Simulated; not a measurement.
# Si3B2: a trial structure relaxed, part 2 of 4

Where does Si3B2 go from the start given, Th3Ga2 type (P4/mbm, No. 127)?

DFT PBE, scalar-relativistic, plane waves, PAW.

### Step 3. Coarse relaxation (candidate A)

The input, input.yaml:

```yaml
crystal:
  lattice:
    - [6.1592719318, 0.0, 0.0]
    - [0.0, 6.1592719318, 0.0]
    - [0.0, 0.0, 3.25209558]
  atoms:
    - { symbol: Si, position: [0.0, 0.0, 0.0] }
    - { symbol: Si, position: [0.5, 0.5, 0.0] }
    - { symbol: Si, position: [0.1768, 0.6768, 0.5] }
    - { symbol: Si, position: [0.3232, 0.1768, 0.5] }
    - { symbol: Si, position: [0.8232, 0.3232, 0.5] }
    - { symbol: Si, position: [0.6768, 0.8232, 0.5] }
    - { symbol: B, position: [0.3827, 0.8827, 0.0] }
    - { symbol: B, position: [0.1173, 0.3827, 0.0] }
    - { symbol: B, position: [0.6173, 0.1173, 0.0] }
    - { symbol: B, position: [0.8827, 0.6173, 0.0] }
basis:
  ecutwfc: 420
kpoints:
  mp_grid: { grid: [4, 4, 6] }
hamiltonian:
  xc: pbe
scf:
  occupations: { method: gaussian, width: 0.1 }
  lower_state_search: "off"
output:
  forces: true
  stress: true
  eigenvalues: true
relax:
  adjacent_minimum: "off"
  f_tol: 0.04
  max_steps: 70
  cell: { stress_tol: 0.4 }
```

Command:

```sh
$ dft run input.yaml --threads 1 --pin off --max-ram 2560MiB --backend cpu --events-out ev --progress --plain --runs-dir out
```

Standard output:

```text
Warning: RAYON_NUM_THREADS=1 ignored (pool sized by the plan → 1); use --threads N
Engine: dft, aarch64-unknown-linux-gnu
Pseudopotentials: kind: paw
Pseudopotential: Si, paw, valence charge 4, recommended cutoff 420 eV (normal), Si.paw
Pseudopotential: B, paw, valence charge 3, recommended cutoff 420 eV (normal), B.paw
Functional definition: PBE
  parameter kappa = 0.804
  parameter beta = 0.06672455060314922
  exchange = pbe_x(kappa = kappa, mu = beta*pi^2/3)
  correlation = pbe_c(beta = beta)
Crystal: 10 atoms, lattice volume = 123.374 Å³
Basis set: ecut = 420 eV, 2423 PW (Γ), exchange–correlation on 90×90×48 points (8 copies of the dense FFT grid, shifted against one another)
Bands: 28, of which v1, the nominal top of the filled ones, is band 18 counted from 1 (17 counted from 0)
Symmetry: 16 space group operations
Space group: P4/mbm (ITA 127), of the structure as read, at distance tolerance 5.0e-5 Å
k-points: 24 of 96
Non-local potential: Si, projectors of the file, l = 0: 2, l = 1: 2, l = 2: 2
Non-local potential: B, projectors of the file, l = 0: 2, l = 1: 2, l = 2: 1
PAW form: soft (Blöchl's): semilocal exchange-correlation on the pseudo side does not see the compensation charge
PAW one-centre angular grid: Si, 110 points (default); XC on 64 Gauss nodes
PAW one-centre angular grid: B, 110 points (default); XC on 64 Gauss nodes
Initial density: superposition of atomic densities (neutral atoms: chi_scale 0, normalization atom), corrected by the library's trained network
Initial wavefunctions: pseudopotential atomic-orbital guess
Functional: x = pbe(κ = 0.804, μ = 0.2195149727645171), c = pbe(β = 0.06672455060314922)
SCF iter   1: F=—  HF=-4429.670119 eV  |F-HF|=—  |Δ(HF+E_count)|=         —  Δρ=3.29e-3  dr2=1.91e-2  ethr=1.77e-3  ⟨swp⟩=6.1  Hψ=3351  notcnv=0  defer=1
preconditioner: auto → Kerker (q_TF=auto, 2.222 Å⁻¹)  [metal: Δε(μ)=0.010 eV  Ē_g=8.191 eV  σ=0.100 eV  W_gap=0.05  n_scr=22 (ndim 8)  ℏωp=20.1 eV  f_vac=0.000  D(μ)=5.61/eV (n_scr^D=46)]
SCF iter   2: F=—  HF=-4429.666793 eV  |F-HF|=—  |Δ(HF+E_count)|=   3.33e-3  Δρ=1.68e-3  dr2=4.66e-3  ethr=5.30e-5  ⟨swp⟩=1.4  Hψ=993  notcnv=0  defer=2
SCF iter   3: F=—  HF=-4429.665825 eV  |F-HF|=—  |Δ(HF+E_count)|=   9.68e-4  Δρ=2.69e-4  dr2=8.37e-5  ethr=1.30e-5  ⟨swp⟩=2.4  Hψ=949  notcnv=0  defer=2
SCF iter   4: F=—  HF=-4429.665832 eV  |F-HF|=—  |Δ(HF+E_count)|=   7.10e-6  Δρ=4.47e-5  dr2=2.36e-6  ethr=2.33e-7  ⟨swp⟩=2.3  Hψ=992  notcnv=0  defer=2
iter 5 did not close the SCF: its close was put off for the readings that it lacked (scf_convergence_deferred on its scf_iter line)
SCF iter   5: F=-4429.665832 eV  HF=-4429.665832 eV  |F-HF|=2.68e-8  |Δ(HF+E_count)|=   2.62e-7  Δρ=7.84e-6  dr2=8.14e-8  ethr=6.56e-9  ⟨swp⟩=2.3  Hψ=1008  notcnv=0  defer=2
SCF iter   6: F=-4429.665832 eV  HF=-4429.665832 eV  |F-HF|=3.60e-10  |Δ(HF+E_count)|=   8.97e-9  Δρ=1.16e-6  dr2=1.55e-9  ethr=2.26e-10  ⟨swp⟩=6.8  Hψ=2893  notcnv=0
SCF 1 converged in 6 iterations: F = -4429.665832 eV  dr2 = 1.55e-9
relax step   1: F+E_penalty+E_count = -4429.66583205 eV  Δ(F+E_penalty+E_count) = +0.000e0 eV  max|allowed force component| = 6.604e-1 eV/Å  Δτ_max = 0.0000 Å  P = -15.533 GPa  Ω = 123.374 Å³  (6 SCF iters, dr2 threshold 1.00e-7 eV, accepted)
Crystal: 10 atoms, lattice volume = 109.021 Å³
Basis set: ecut = 420 eV, 2123 PW (Γ), exchange–correlation on 90×90×48 points (8 copies of the dense FFT grid, shifted against one another)
Initial density: handed on by an earlier stage of this run
Initial wavefunctions: those handed on with the density
iter 1 solved again at ethr=7.07e-4 eV; its pass at ethr=3.10e-3 eV (dr2=2.54e-1 eV) is discarded
SCF iter   1: F=—  HF=-4430.892216 eV  |F-HF|=—  |Δ(HF+E_count)|=         —  Δρ=1.12e-2  dr2=2.60e-1  ethr=7.07e-4  ⟨swp⟩=1.1  Hψ=4258  notcnv=0
preconditioner: auto → Kerker (q_TF=auto, 2.268 Å⁻¹)  [metal: Δε(μ)=0.029 eV  Ē_g=8.992 eV  σ=0.100 eV  W_gap=0.16  n_scr=14 (ndim 8)  ℏωp=21.3 eV  f_vac=0.000  D(μ)=4.87/eV (n_scr^D=38)]
SCF iter   2: F=—  HF=-4430.824524 eV  |F-HF|=—  |Δ(HF+E_count)|=   6.77e-2  Δρ=4.90e-3  dr2=4.79e-2  ethr=7.07e-4  ⟨swp⟩=2.9  Hψ=1122  notcnv=0
SCF iter   3: F=—  HF=-4430.808611 eV  |F-HF|=—  |Δ(HF+E_count)|=   1.59e-2  Δρ=8.03e-4  dr2=6.40e-4  ethr=1.33e-4  ⟨swp⟩=2.2  Hψ=1008  notcnv=0
SCF iter   4: F=—  HF=-4430.808370 eV  |F-HF|=—  |Δ(HF+E_count)|=   2.41e-4  Δρ=8.96e-5  dr2=8.52e-6  ethr=1.78e-6  ⟨swp⟩=2.4  Hψ=1112  notcnv=0
SCF iter   5: F=-4430.808368 eV  HF=-4430.808368 eV  |F-HF|=2.12e-8  |Δ(HF+E_count)|=   2.23e-6  Δρ=9.64e-6  dr2=8.62e-8  ethr=2.78e-9  ⟨swp⟩=7.5  Hψ=3233  notcnv=0
SCF 2 converged in 5 iterations: F = -4430.808368 eV  dr2 = 8.62e-8
relax step   2: F+E_penalty+E_count = -4430.80836818 eV  Δ(F+E_penalty+E_count) = -1.143e0 eV  max|allowed force component| = 5.472e-1 eV/Å  Δτ_max = 0.0372 Å  P = -5.403 GPa  Ω = 109.021 Å³  energy of the carried Pulay correction = +8.730e-3 eV  (5 SCF iters, dr2 threshold 1.00e-6 eV, accepted)
Crystal: 10 atoms, lattice volume = 102.006 Å³
Basis set: ecut = 420 eV, 1949 PW (Γ), exchange–correlation on 90×90×48 points (8 copies of the dense FFT grid, shifted against one another)
iter 1 solved again at ethr=1.05e-3 eV; its pass at ethr=3.10e-3 eV (dr2=3.78e-1 eV) is discarded
SCF iter   1: F=—  HF=-4431.061544 eV  |F-HF|=—  |Δ(HF+E_count)|=         —  Δρ=1.53e-2  dr2=3.98e-1  ethr=1.05e-3  ⟨swp⟩=1.1  Hψ=4148  notcnv=0
preconditioner: auto → none  [insulator: Δε(μ)=0.135 eV  Ē_g=9.473 eV  σ=0.100 eV  W_gap=0.61  n_scr=14 (ndim 8)  ℏωp=22.1 eV  f_vac=0.000  D(μ)=2.31/eV (n_scr^D=8)  ε∞_Penn≈6.4]
SCF iter   2: F=—  HF=-4430.936200 eV  |F-HF|=—  |Δ(HF+E_count)|=   1.25e-1  Δρ=4.09e-3  dr2=1.57e-2  ethr=1.05e-3  ⟨swp⟩=2.5  Hψ=1200  notcnv=0
SCF iter   3: F=—  HF=-4430.931052 eV  |F-HF|=—  |Δ(HF+E_count)|=   5.15e-3  Δρ=1.18e-3  dr2=1.00e-3  ethr=4.36e-5  ⟨swp⟩=2.4  Hψ=1152  notcnv=0  defer=1
SCF iter   4: F=—  HF=-4430.930842 eV  |F-HF|=—  |Δ(HF+E_count)|=   2.10e-4  Δρ=3.07e-4  dr2=3.59e-5  ethr=2.79e-6  ⟨swp⟩=2.5  Hψ=1011  notcnv=0  defer=1
SCF iter   5: F=—  HF=-4430.930840 eV  |F-HF|=—  |Δ(HF+E_count)|=   2.29e-6  Δρ=2.98e-5  dr2=3.74e-7  ethr=9.96e-8  ⟨swp⟩=1.5  Hψ=825  notcnv=0  defer=1
SCF iter   6: F=-4430.930840 eV  HF=-4430.930840 eV  |F-HF|=2.30e-9  |Δ(HF+E_count)|=   1.28e-7  Δρ=4.26e-6  dr2=8.17e-9  ethr=1.04e-9  ⟨swp⟩=4.4  Hψ=3004  notcnv=0
SCF 3 converged in 6 iterations: F = -4430.930840 eV  dr2 = 8.17e-9
relax step   3: F+E_penalty+E_count = -4430.93083969 eV  Δ(F+E_penalty+E_count) = -1.225e-1 eV  max|allowed force component| = 3.250e-1 eV/Å  Δτ_max = 0.0881 Å  P = +5.579 GPa  Ω = 102.006 Å³  energy of the carried Pulay correction = +1.340e-2 eV  (6 SCF iters, dr2 threshold 1.00e-6 eV, accepted)
Crystal: 10 atoms, lattice volume = 105.345 Å³
Basis set: ecut = 420 eV, 2039 PW (Γ), exchange–correlation on 90×90×48 points (8 copies of the dense FFT grid, shifted against one another)
iter 1 solved again at ethr=1.29e-4 eV; its pass at ethr=3.10e-3 eV (dr2=4.65e-2 eV) is discarded
SCF iter   1: F=—  HF=-4431.011354 eV  |F-HF|=—  |Δ(HF+E_count)|=         —  Δρ=4.91e-3  dr2=4.69e-2  ethr=1.29e-4  ⟨swp⟩=1.2  Hψ=3870  notcnv=0
preconditioner: auto → Kerker (q_TF=auto, 2.281 Å⁻¹)  [metal: Δε(μ)=0.076 eV  Ē_g=9.224 eV  σ=0.100 eV  W_gap=0.41  n_scr=14 (ndim 8)  ℏωp=21.7 eV  f_vac=0.000  D(μ)=3.80/eV (n_scr^D=38)]
SCF iter   2: F=—  HF=-4430.999464 eV  |F-HF|=—  |Δ(HF+E_count)|=   1.19e-2  Δρ=2.37e-3  dr2=1.04e-2  ethr=1.29e-4  ⟨swp⟩=1.4  Hψ=774  notcnv=0
SCF iter   3: F=—  HF=-4430.996056 eV  |F-HF|=—  |Δ(HF+E_count)|=   3.41e-3  Δρ=3.22e-4  dr2=1.00e-4  ethr=2.88e-5  ⟨swp⟩=2.2  Hψ=1001  notcnv=0
SCF iter   4: F=—  HF=-4430.996033 eV  |F-HF|=—  |Δ(HF+E_count)|=   2.31e-5  Δρ=4.33e-5  dr2=1.26e-6  ethr=2.78e-7  ⟨swp⟩=2.4  Hψ=1094  notcnv=0
SCF iter   5: F=-4430.996032 eV  HF=-4430.996032 eV  |F-HF|=1.85e-8  |Δ(HF+E_count)|=   8.79e-8  Δρ=4.91e-6  dr2=3.14e-8  ethr=2.78e-9  ⟨swp⟩=6.8  Hψ=2937  notcnv=0
SCF 4 converged in 5 iterations: F = -4430.996032 eV  dr2 = 3.14e-8
relax step   4: F+E_penalty+E_count = -4430.99603240 eV  Δ(F+E_penalty+E_count) = -6.519e-2 eV  max|allowed force component| = 5.055e-2 eV/Å  Δτ_max = 0.0214 Å  P = +0.298 GPa  Ω = 105.345 Å³  energy of the carried Pulay correction = +1.114e-2 eV  (5 SCF iters, dr2 threshold 1.00e-6 eV, accepted)
Crystal: 10 atoms, lattice volume = 105.688 Å³
iter 1 solved again at ethr=3.78e-6 eV; its pass at ethr=3.10e-3 eV (dr2=1.36e-3 eV) is discarded
SCF iter   1: F=—  HF=-4431.002874 eV  |F-HF|=—  |Δ(HF+E_count)|=         —  Δρ=1.06e-3  dr2=1.28e-3  ethr=3.78e-6  ⟨swp⟩=2.4  Hψ=3685  notcnv=0
preconditioner: auto → Kerker (q_TF=auto, 2.280 Å⁻¹)  [metal: Δε(μ)=0.008 eV  Ē_g=9.205 eV  σ=0.100 eV  W_gap=0.05  n_scr=14 (ndim 8)  ℏωp=21.7 eV  f_vac=0.000  D(μ)=3.22/eV (n_scr^D=22)]
SCF iter   2: F=—  HF=-4431.002706 eV  |F-HF|=—  |Δ(HF+E_count)|=   1.68e-4  Δρ=6.04e-4  dr2=3.36e-4  ethr=3.57e-6  ⟨swp⟩=1.0  Hψ=672  notcnv=0
SCF iter   3: F=—  HF=-4431.002656 eV  |F-HF|=—  |Δ(HF+E_count)|=   5.01e-5  Δρ=9.17e-5  dr2=5.95e-6  ethr=9.34e-7  ⟨swp⟩=2.2  Hψ=943  notcnv=0
SCF iter   4: F=-4431.002655 eV  HF=-4431.002655 eV  |F-HF|=5.09e-8  |Δ(HF+E_count)|=   4.91e-7  Δρ=8.76e-6  dr2=9.57e-8  ethr=2.78e-9  ⟨swp⟩=6.5  Hψ=2990  notcnv=0
SCF 5 converged in 4 iterations: F = -4431.002655 eV  dr2 = 9.57e-8
relax step   5: F+E_penalty+E_count = -4431.00265528 eV  Δ(F+E_penalty+E_count) = -6.623e-3 eV  max|allowed force component| = 3.534e-2 eV/Å  Δτ_max = 0.0054 Å  P = -0.175 GPa  Ω = 105.688 Å³  energy of the carried Pulay correction = +1.091e-2 eV  (4 SCF iters, dr2 threshold 1.00e-6 eV, accepted)
Basis set: ecut = 420 eV, 2039 PW (Γ), exchange–correlation on 80×80×48 points (8 copies of the dense FFT grid, shifted against one another)
Initial wavefunctions: pseudopotential atomic-orbital guess (no wavefunctions were taken with the density)
iter 1 solved again at ethr=5.04e-8 eV; its pass at ethr=3.10e-3 eV (dr2=1.82e-5 eV) is discarded
SCF iter   1: F=—  HF=-4430.996686 eV  |F-HF|=—  |Δ(HF+E_count)|=         —  Δρ=1.78e-4  dr2=3.30e-6  ethr=5.04e-8  ⟨swp⟩=3.2  Hψ=5216  notcnv=0
preconditioner: auto → Kerker (q_TF=auto, 2.280 Å⁻¹)  [metal: Δε(μ)=0.009 eV  Ē_g=9.206 eV  σ=0.100 eV  W_gap=0.05  n_scr=14 (ndim 8)  ℏωp=21.7 eV  f_vac=0.000  D(μ)=3.22/eV (n_scr^D=22)]
SCF iter   2: F=—  HF=-4430.996659 eV  |F-HF|=—  |Δ(HF+E_count)|=   2.71e-5  Δρ=9.58e-5  dr2=9.62e-7  ethr=9.17e-9  ⟨swp⟩=2.0  Hψ=1103  notcnv=0
SCF iter   3: F=—  HF=-4430.996665 eV  |F-HF|=—  |Δ(HF+E_count)|=   6.20e-6  Δρ=4.11e-6  dr2=8.49e-9  ethr=2.67e-9  ⟨swp⟩=2.0  Hψ=1089  notcnv=0
SCF iter   4: F=-4430.996665 eV  HF=-4430.996665 eV  |F-HF|=2.18e-11  |Δ(HF+E_count)|=   4.16e-9  Δρ=4.30e-7  dr2=1.12e-10  ethr=1.78e-11  ⟨swp⟩=5.6  Hψ=2501  notcnv=0
SCF 6 converged in 4 iterations: F = -4430.996665 eV  dr2 = 1.12e-10
relax step   6: F+E_penalty+E_count = -4430.99666490 eV  Δ(F+E_penalty+E_count) = +5.990e-3 eV  max|allowed force component| = 3.461e-2 eV/Å  Δτ_max = 0.0000 Å  P = -0.259 GPa  Ω = 105.688 Å³  stress off target by 4.18e-1 GPa  SCF on the basis re-selected at this cell (its energy is not comparable with the rows above)  (4 SCF iters)
basis re-selected at this cell: Δ(F+E_penalty+E_count) = +5.990e-3 eV, ΔP = -0.084 GPa vs the last step (what re-selecting the basis moved, of the pressure what is left beyond the Pulay correction that the steps carried, after the strain that the cell walked since its last selection, with what the two solves' SCF thresholds leave and, on support functions, any second-order correction that the steps lacked; it is no measure of the basis error at this ecutwfc). The dense FFT grid was sized anew with the basis: this SCF ran on 40×40×24 points, the steps before it on 45×45×24, so part of this shift can come from that change (see relax.cell in the input reference). This SCF's stress stands 4.18e-1 GPa from its target on what of the cell is left free (relax.cell.stress_tol is 4.00e-1 GPa) and its largest allowed force component is 3.46e-2 eV/Å (relax.f_tol is 4.00e-2 eV/Å): not within both, so this SCF does not close the relaxation
Crystal: 10 atoms, lattice volume = 105.635 Å³
Basis set: ecut = 420 eV, 2023 PW (Γ), exchange–correlation on 80×80×48 points (8 copies of the dense FFT grid, shifted against one another)
iter 1 solved again at ethr=1.84e-6 eV; its pass at ethr=3.10e-3 eV (dr2=6.63e-4 eV) is discarded
SCF iter   1: F=—  HF=-4430.999725 eV  |F-HF|=—  |Δ(HF+E_count)|=         —  Δρ=1.01e-3  dr2=7.36e-4  ethr=1.84e-6  ⟨swp⟩=2.3  Hψ=3658  notcnv=0
preconditioner: auto → Kerker (q_TF=auto, 2.280 Å⁻¹)  [metal: Δε(μ)=0.026 eV  Ē_g=9.208 eV  σ=0.100 eV  W_gap=0.14  n_scr=14 (ndim 8)  ℏωp=21.7 eV  f_vac=0.000  D(μ)=3.17/eV (n_scr^D=22)]
SCF iter   2: F=—  HF=-4430.999597 eV  |F-HF|=—  |Δ(HF+E_count)|=   1.28e-4  Δρ=5.63e-4  dr2=2.08e-4  ethr=1.84e-6  ⟨swp⟩=1.0  Hψ=672  notcnv=0
SCF iter   3: F=—  HF=-4430.999491 eV  |F-HF|=—  |Δ(HF+E_count)|=   1.06e-4  Δρ=5.51e-5  dr2=2.16e-6  ethr=5.78e-7  ⟨swp⟩=2.1  Hψ=1021  notcnv=0
SCF iter   4: F=-4430.999491 eV  HF=-4430.999491 eV  |F-HF|=2.25e-8  |Δ(HF+E_count)|=   3.65e-7  Δρ=1.03e-5  dr2=8.21e-8  ethr=1.21e-9  ⟨swp⟩=5.8  Hψ=2918  notcnv=0
SCF 7 converged in 4 iterations: F = -4430.999491 eV  dr2 = 8.21e-8
relax step   7: F+E_penalty+E_count = -4430.99949088 eV  Δ(F+E_penalty+E_count) = -2.826e-3 eV  max|allowed force component| = 2.466e-2 eV/Å  Δτ_max = 0.0148 Å  P = -0.029 GPa  Ω = 105.635 Å³  energy of the carried Pulay correction = +3.945e-5 eV  (4 SCF iters, dr2 threshold 4.37e-7 eV, accepted)
iter 1 solved again at ethr=5.45e-8 eV; its pass at ethr=3.10e-3 eV (dr2=1.96e-5 eV) is discarded
SCF iter   1: F=—  HF=-4430.999488 eV  |F-HF|=—  |Δ(HF+E_count)|=         —  Δρ=1.04e-5  dr2=8.12e-8  ethr=5.45e-8  ⟨swp⟩=3.1  Hψ=5201  notcnv=0
preconditioner: auto → Kerker (q_TF=auto, 2.280 Å⁻¹)  [metal: Δε(μ)=0.025 eV  Ē_g=9.207 eV  σ=0.100 eV  W_gap=0.14  n_scr=14 (ndim 8)  ℏωp=21.7 eV  f_vac=0.000  D(μ)=3.17/eV (n_scr^D=22)]
SCF iter   2: F=—  HF=-4430.999430 eV  |F-HF|=—  |Δ(HF+E_count)|=   5.79e-5  Δρ=6.32e-6  dr2=3.16e-8  ethr=2.26e-10  ⟨swp⟩=2.0  Hψ=1104  notcnv=0
SCF iter   3: F=-4430.999430 eV  HF=-4430.999430 eV  |F-HF|=8.49e-10  |Δ(HF+E_count)|=   1.12e-9  Δρ=1.38e-6  dr2=1.85e-9  ethr=1.78e-11  ⟨swp⟩=4.4  Hψ=2804  notcnv=0
SCF 8 converged in 3 iterations: F = -4430.999430 eV  dr2 = 1.85e-9
relax step   8: F+E_penalty+E_count = -4430.99942981 eV  Δ(F+E_penalty+E_count) = +6.107e-5 eV  max|allowed force component| = 2.463e-2 eV/Å  Δτ_max = 0.0000 Å  P = -0.030 GPa  Ω = 105.635 Å³  stress off target by 1.20e-1 GPa  SCF on the basis re-selected at this cell (its energy is not comparable with the rows above)  (3 SCF iters)
basis re-selected at this cell: Δ(F+E_penalty+E_count) = +6.107e-5 eV, ΔP = -0.000 GPa vs the last step (what re-selecting the basis moved, of the pressure what is left beyond the Pulay correction that the steps carried, after the strain that the cell walked since its last selection, with what the two solves' SCF thresholds leave and, on support functions, any second-order correction that the steps lacked; it is no measure of the basis error at this ecutwfc). This SCF's stress stands 1.20e-1 GPa from its target on what of the cell is left free (relax.cell.stress_tol is 4.00e-1 GPa) and its largest allowed force component is 2.46e-2 eV/Å (relax.f_tol is 4.00e-2 eV/Å): within both
SCF converged after 3 iterations
Free energy (F): -4430.999430 eV
Harris-Foulkes:  -4430.999430 eV  (|F-HF|=8.49e-10)
Internal energy: -4430.983563 eV  (E = F + TS)
E sigma→0 (E₀):  -4430.991496 eV
Entropy (-TS):   -0.015867 eV (-1.587 meV/atom)
Fermi energy:    11.981533 eV
--- Per-component energies (eV) ---
  E_band       = 204.113461
  E_kinetic    = 445.053677
  E_local      = -8.722788  (includes V_loc(G=0)·N_el)
  E_nonlocal   = 196.760350
  E_hartree    = 18.355098
  E_xc         = -467.501955
  E_vxc        = -443.771989  (∫ρ·V_xc dr)
  E_paw        = -3387.006359  (= ΣΔE_a)
  E_vpaw       = -21.915880  (= ΣTr[D̂ρ^β])
  E_aug_tail   = 0.000031  (compensation charges beyond the density's cutoff)
  E_ewald      = -1227.921617
  E_smearing   = -0.015867  (= −TS)
  E_closure    = 0.000000  (closes the sum)
  Σ components = -4430.999430   (vs F -4430.999430, Δ=0.00e0)
--- Forces (eV/Å), atoms counted from 1 ---
  atom   1  Si     0.00000000     0.00000000     0.00000000
  atom   2  Si     0.00000000    -0.00000000     0.00000000
  atom   3  Si     0.02463170     0.02463170    -0.00000000
  atom   4  Si    -0.02463170     0.02463170     0.00000000
  atom   5  Si    -0.02463170    -0.02463170     0.00000000
  atom   6  Si     0.02463170    -0.02463170    -0.00000000
  atom   7  B     -0.01314046    -0.01314046    -0.00000000
  atom   8  B      0.01314046    -0.01314046     0.00000000
  atom   9  B      0.01314046     0.01314046     0.00000000
  atom  10  B     -0.01314046     0.01314046    -0.00000000
  max |Σ_I F_I| component: 2.78e-17 eV/Å
--- Stress (GPa, compression-positive) ---
       -0.104903       0.000000       0.000000
        0.000000      -0.104903      -0.000000
        0.000000      -0.000000       0.120427
  P = ⅓ Tr σ = -0.0298 GPa (-0.298 kbar)
--- Band table (eV; the first three rows and the last of 24) ---
  k-point 0: bands = ["-3.8342", "-0.5059", "0.1630", "0.1630", "0.6106", "3.4704", "3.9863", "3.9863", "4.1455", "9.0116", "10.6931", "10.9322", "11.1892", "11.8562", "11.8562", "12.7356", "12.8794", "13.1831", "13.1831", "14.5915", "14.9758", "14.9758", "15.0677", "15.6143", "16.2438", "16.2438", "16.4104", "16.5553"]
  k-point 1: bands = ["-3.4201", "-0.1288", "0.5773", "0.5773", "1.0324", "3.8336", "4.3744", "4.3744", "4.5383", "6.2013", "8.8120", "10.2633", "10.2633", "10.9017", "11.0487", "11.2975", "12.2216", "12.2216", "12.9633", "13.6859", "13.6859", "13.7368", "15.1369", "15.8674", "15.9060", "15.9060", "15.9563", "16.4493"]
  k-point 2: bands = ["-2.1884", "0.9769", "1.8038", "1.8038", "2.2796", "2.7209", "4.9060", "5.3471", "5.4926", "5.4926", "6.1138", "6.8307", "6.8307", "7.4427", "9.8381", "10.4690", "10.4690", "10.6242", "12.3000", "12.8229", "13.3848", "13.3848", "15.0151", "16.6291", "16.6291", "16.6454", "16.8898", "17.6102"]
  k-point 23: bands = ["1.0987", "1.0987", "1.6687", "1.6687", "1.9413", "1.9413", "2.6775", "2.6775", "7.2183", "7.2183", "8.5864", "8.5864", "8.7918", "8.7918", "9.9475", "9.9475", "10.0469", "10.0469", "10.2566", "10.2566", "10.6655", "10.6655", "10.8168", "10.8168", "16.3517", "16.3517", "16.5854", "16.5854"]
--- Relaxed structure (6 steps of the walk, 6 accepted, 2 SCFs on fresh bases) ---
  F+E_penalty+E_count = -4430.99942981 eV   max|allowed force component| = 2.463e-2 eV/Å   (the final SCF, on the basis selected at the relaxed cell)
  cell:  # Å, volume = 105.6351 Å³
    - [5.894746172898802, -2.1445607549931438e-33, 9.173953255012956e-33]
    - [-4.050836981653716e-33, 5.894746172898802, 1.9174458139261616e-34]
    - [5.347104184725859e-33, 1.012411389756002e-34, 3.0400317440524867]
  atoms:
    - { symbol: Si, position: [-2.8868534829515016e-19, -5.562473784223636e-19, -2.121553226988349e-34] }
    - { symbol: Si, position: [0.5, 0.5, -5.970700584991598e-35] }
    - { symbol: Si, position: [0.18621093955007653, 0.6862109395500767, 0.5] }
    - { symbol: Si, position: [0.3137890604499235, 0.18621093955007653, 0.5] }
    - { symbol: Si, position: [0.8137890604499234, 0.3137890604499235, 0.5] }
    - { symbol: Si, position: [0.6862109395500767, 0.8137890604499234, 0.5] }
    - { symbol: B, position: [0.39586304561393776, 0.8958630456139378, -1.6611983081387097e-34] }
    - { symbol: B, position: [0.10413695438606228, 0.39586304561393776, 5.519387987698972e-34] }
    - { symbol: B, position: [0.6041369543860623, 0.10413695438606228, -9.949585944576094e-35] }
    - { symbol: B, position: [0.8958630456139378, 0.6041369543860623, 5.741467720388083e-34] }
```

It took 36 s on 1 thread of Arm Neoverse V2, shared host; peak memory 0.38 GiB.

Relaxation path:

```csv
step,E - E(step 1) (eV/cell),largest force component (eV/Å),pressure (GPa),volume (Å³)
1,0.0000,0.6604,-15.53,123.37
2,-1.1425,0.5472,-5.40,109.02
3,-1.2650,0.3250,5.58,102.01
4,-1.3302,0.0505,0.30,105.34
5,-1.3368,0.0353,-0.18,105.69
6,-1.3308,0.0346,-0.26,105.69
7,-1.3337,0.0247,-0.03,105.64
8,-1.3336,0.0246,-0.03,105.64
```

Step 1 is the start. Steps 6, 8 each repeat the geometry before them on a plane-wave basis chosen anew, so the energy can jump there without any move.

|  | before | after | change |
| --- | --- | --- | --- |
| a (Å) | 6.159 | 5.895 | -4.3 % |
| b (Å) | 6.159 | 5.895 | -4.3 % |
| c (Å) | 3.252 | 3.040 | -6.5 % |
| volume (Å³/atom) | 12.34 | 10.56 | -14.4 % |
| shortest distance (Å) | 2.043 | 1.736 | -15.0 % |
| space group (0.01 Å) | P4/mbm | P4/mbm | same |

The run keeps the 16 symmetry operations of the start, so it could not have lowered the symmetry.

(Continued in part 3 of 4.)
